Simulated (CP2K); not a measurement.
**C3H6B2O (SMILES C=CB1OB1C), step by step**

Wanted: a structure relaxation (MNDO), then vibrational wavenumbers of C3H6B2O. 

Program for the calculation: CP2K 2026.2.

5 further runs of the same task are left out: 1 that didn't finish, 4 set aside as unsound or not needed.

**1. Starting point**

C3H6B2O has 12 atoms, charge 0, and is taken as a singlet. SMILES: `C=CB1OB1C`. All atoms were displaced at random from a relaxed shape. The run starts from this shape.

Bond lengths: C1–C2 1.330 Å, C2–B3 1.518 Å, B3–O4 1.405 Å, B3–B5 1.716 Å, O4–B5 1.422 Å, B5–C6 1.593 Å, C1–H7 1.125 Å, C1–H8 1.064 Å, C2–H9 1.039 Å, C6–H10 1.056 Å, C6–H11 1.087 Å, C6–H12 1.148 Å. Some angles: C1–C2–B3 120.8°, C2–B3–O4 162.0°, C2–B3–B5 142.4°, O4–B3–B5 53.1°, B3–O4–B5 74.7°, B3–B5–O4 52.2°, B3–B5–C6 141.9°, O4–B5–C6 152.8°, C1–C2–H9 113.0°, B3–C2–H9 126.1°.

**2. A geometry optimisation at MNDO (run 1)**

The input, qs.inp:

```
&GLOBAL
 PROJECT qs
 RUN_TYPE GEO_OPT
 PRINT_LEVEL LOW
&END GLOBAL

&FORCE_EVAL
 METHOD QUICKSTEP
 &DFT
  &QS
   METHOD MNDO
   EPS_DEFAULT 1.0E-10
   &SE
    &COULOMB
     CUTOFF [angstrom] 50
     RC_RANGE [angstrom] 0
    &END COULOMB
    &EXCHANGE
     CUTOFF [angstrom] 50
     RC_RANGE [angstrom] 0
    &END EXCHANGE
   &END SE
  &END QS
  &POISSON
   PERIODIC NONE
   POISSON_SOLVER ANALYTIC
  &END POISSON
  &SCF
   SCF_GUESS ATOMIC
   EPS_SCF 1.0E-07
   MAX_SCF 80
   &DIAGONALIZATION
    ALGORITHM STANDARD
   &END DIAGONALIZATION
   &MIXING
    METHOD DIRECT_P_MIXING
    ALPHA 0.4
   &END MIXING
  &END SCF
  &PRINT
   &MOMENTS
    PERIODIC F
    REFERENCE COM
    MAX_MOMENT 1
   &END MOMENTS
   &MULLIKEN OFF
   &END MULLIKEN
   &HIRSHFELD OFF
   &END HIRSHFELD
  &END PRINT
 &END DFT
 &SUBSYS
  &CELL
   ABC 16 13.5 13.9
   PERIODIC NONE
  &END CELL
  &COORD
   C      5.872408     5.623550     8.011284
   C      6.997165     5.639688     7.301124
   B      8.112148     6.615046     7.633806
   O      8.820892     7.699796     8.177710
   B      9.486106     7.390488     6.959190
   C     10.142492     7.787286     5.563190
   H      5.693444     6.287078     8.901446
   H      4.990962     5.057908     7.823952
   H      6.971608     4.994744     6.486896
   H     10.572761     6.926084     5.128872
   H      9.352190     8.275173     4.998554
   H     11.009038     8.505256     5.791536
  &END COORD
 &END SUBSYS
&END FORCE_EVAL

&MOTION
 &GEO_OPT
  OPTIMIZER BFGS
  MAX_ITER 100
  MAX_FORCE 1.0E-04
  RMS_FORCE 6.7E-05
 &END GEO_OPT
 &PRINT
  &TRAJECTORY
   &EACH
    GEO_OPT 1
   &END EACH
  &END TRAJECTORY
  &FORCES ON
   &EACH
    GEO_OPT 1
   &END EACH
  &END FORCES
  &RESTART OFF
  &END RESTART
  &RESTART_HISTORY OFF
  &END RESTART_HISTORY
 &END PRINT
&END MOTION
```

On the command line:

```
$ OMP_NUM_THREADS=1 cp2k.psmp -i qs.inp -o qs.out
```

Log:

```text
CP2K| version string:                                       CP2K version 2026.2
[...]
 GLOBAL| Method name                                                        CP2K
[...]
 GLOBAL| Run type                                                        GEO_OPT
[...]
                             - Atoms:                                         12
[...]
                             - Spherical basis functions:                     30
[...]
 Number of electrons:                                                         30
[...]
     1 P_Mix/Diag. 0.40E+00    0.0     0.68439299       -24.6327809999 -2.46E+01
[...]
  *** SCF run converged in    27 steps ***
[...]
 ENERGY| Total FORCE_EVAL ( QS ) energy [hartree]            -34.152843166460329
[...]
 OPT| Step number                                                              0
[...]
 OPT| Total energy [hartree]                                      -34.1528431665
[...]
 OPT| Step number                                                             78
[...]
 OPT| Total energy [hartree]                                      -34.2293802925
[...]
 OPT| Step number                                                             79
[...]
 OPT| Total energy [hartree]                                      -34.2293802979
[...]
 ***                    GEOMETRY OPTIMIZATION COMPLETED                      ***
[...]
    14 DIIS/Diag.  0.45E-07    0.0     0.00000007       -34.2293802979 -6.39E-14
  *** SCF run converged in    14 steps ***
  Core-core repulsion energy [eV]:                           2099.62534663089400
  Core Hamiltonian energy [eV]:                             -1439.23140822299183
  Two-electron integral energy [eV]:                        -3183.64548973053797
  Electronic energy [eV]:                                   -3031.05415308826105
  Total energy [eV]:                                         -931.42880645736670
  Atomic reference energy [eV]:                               929.57923127732954
  Heat of formation [kcal/mol]:                               -42.65222028726894
[...]
 SE_DIPOLE| Moment [Debye]          0.44984591       0.45137365       0.03982564
 SE_DIPOLE| Derivative [a.u.]       0.00000000       0.00000000       0.00000000
 ENERGY| Total FORCE_EVAL ( QS ) energy [hartree]            -34.229380297869298
[...]
```

It took 1.6 s on 1 thread of Arm Neoverse V2, shared host.

Steps, from the record of the run:

```tsv
step	energy from the first frame kept (eV)	largest force (eV/Å)
1	0.0000	2.9354
5	-0.4593	1.0615
9	-0.6529	0.3379
13	-0.7013	0.0819
17	-0.7036	0.0422
21	-0.7047	0.0357
25	-0.7051	0.0155
29	-0.7062	0.1191
33	-0.7075	0.0394
37	-0.7080	0.0217
41	-0.7081	0.0157
45	-0.7081	0.0082
49	-0.7082	0.0205
53	-0.7072	0.2222
57	-0.7078	0.3931
61	-0.7089	0.0095
65	-0.7090	0.0265
69	-0.7092	0.0192
73	-0.7092	0.0335
77	-0.7093	0.0089
80	-0.7093	0.0006
```

After the run. Bond lengths: C1–C2 1.345 Å, C2–B3 1.503 Å, B3–O4 1.394 Å, B3–B5 1.559 Å, O4–B5 1.390 Å, B5–C6 1.535 Å, C1–H7 1.089 Å, C1–H8 1.091 Å, C2–H9 1.097 Å, C6–H10 1.110 Å, C6–H11 1.110 Å, C6–H12 1.109 Å. Some angles: C1–C2–B3 127.5°, C2–B3–O4 133.7°, C2–B3–B5 170.5°, O4–B3–B5 55.8°, B3–O4–B5 68.1°, B3–B5–O4 56.1°, B3–B5–C6 170.3°, O4–B5–C6 133.6°, C1–C2–H9 119.4°, B3–C2–H9 113.1°.

**3. The harmonic vibrations at MNDO (run 2)**

The input, calc.inp:

```
&FORCE_EVAL
  METHOD QS
  &DFT
    ! Quickstep
    &QS
      METHOD MNDO
      EPS_DEFAULT 1.0E-10
      &SE
        &COULOMB
          CUTOFF [angstrom] 50
          RC_RANGE [angstrom] 0
        &END
        &EXCHANGE
          CUTOFF [angstrom] 50
          RC_RANGE [angstrom] 0
        &END
      &END
    &END
    ! cluster boundary conditions
    &POISSON
      PERIODIC NONE
      POISSON_SOLVER ANALYTIC
    &END
    &SCF
      SCF_GUESS ATOMIC
      EPS_SCF 1.0E-08
      MAX_SCF 80
      &DIAGONALIZATION
        ALGORITHM STANDARD
      &END
      &MIXING
        METHOD DIRECT_P_MIXING
        ALPHA 0.4
      &END
    &END
    &PRINT
      &MOMENTS
        PERIODIC F
        REFERENCE COM
        MAX_MOMENT 1
      &END
      &MULLIKEN OFF
      &END
      &HIRSHFELD OFF
      &END
    &END
  &END
  &SUBSYS
    &CELL
      ABC 16 13.9 14.5
      PERIODIC NONE
    &END
    &COORD
      C      5.842647     5.751624     8.645730
      C      6.629006     5.739178     7.554196
      B      7.796972     6.637081     7.256397
      O      8.403810     7.686592     7.943795
      B      9.027583     7.434188     6.727890
      C     10.224754     8.062735     6.001415
      H      5.959494     6.440897     9.481276
      H      5.012249     5.055944     8.774962
      H      6.436493     5.007250     6.760165
      H     10.987750     7.276047     5.822892
      H      9.882730     8.450470     5.018723
      H     10.697610     8.892751     6.563858
    &END
  &END
&END
&VIBRATIONAL_ANALYSIS
  DX 0.01
  INTENSITIES T
  NPROC_REP 1
  &PRINT
    &PROGRAM_RUN_INFO ON
    &END
  &END
&END
&GLOBAL
  PROJECT calc
  RUN_TYPE VIBRATIONAL_ANALYSIS
  PRINT_LEVEL LOW
&END
```

On the command line:

```
$ OMP_NUM_THREADS=1 cp2k.psmp calc.inp > calc.out
```

Log:

```text
CP2K| version string:                                       CP2K version 2026.2
[...]
 GLOBAL| Method name                                                        CP2K
[...]
 GLOBAL| Run type                                           VIBRATIONAL_ANALYSIS
[...]
                             - Atoms:                                         12
[...]
                             - Spherical basis functions:                     30
[...]
  Dipole moment [Debye]
    X=   -0.00339059 Y=   -0.00197390 Z=    0.00406049     Total=     0.00564623
 VIB|
[...]
 VIB|Frequency (cm^-1)  3.1398396187E+01    3.8449525237E+01    1.6625735415E+02
 VIB|IR int (KM/Mole)   1.7223060571E+00    5.7628295472E-03    1.4184357315E+00
[...]
 VIB|Frequency (cm^-1)  3.2606685840E+03    3.2665464835E+03    3.3318035841E+03
 VIB|IR int (KM/Mole)   5.0796177150E+00    1.1712779000E+01    3.7640581226E+00
[...]
 VIB|Frequency (cm^-1)  3.3566943838E+03    3.3877411321E+03    3.4210973867E+03
 VIB|IR int (KM/Mole)   2.3566301110E+00    4.1175226157E+00    2.3096455766E+00
[...]
```

Run time: 1.9 s. Hardware: 1 thread of Arm Neoverse V2, shared host.

**4. Outcome**

| quantity | value |
| --- | --- |
| run 1, MNDO: total energy at the end | -34.22938 Eh |
| run 1, MNDO: dipole moment | 0.64 D |
| run 1, MNDO: heat of formation | -42.7 kcal/mol |
| run 2, MNDO: lowest harmonic wavenumber | 31 cm⁻¹ |
| run 2, MNDO: highest harmonic wavenumber | 3421 cm⁻¹ |
| run 2, MNDO: zero-point energy | 253.0 kJ/mol |

The optimisation (run 1, MNDO) took 79 steps. All 30 modes (run 2, MNDO) are real, so the shape is a minimum at this level.
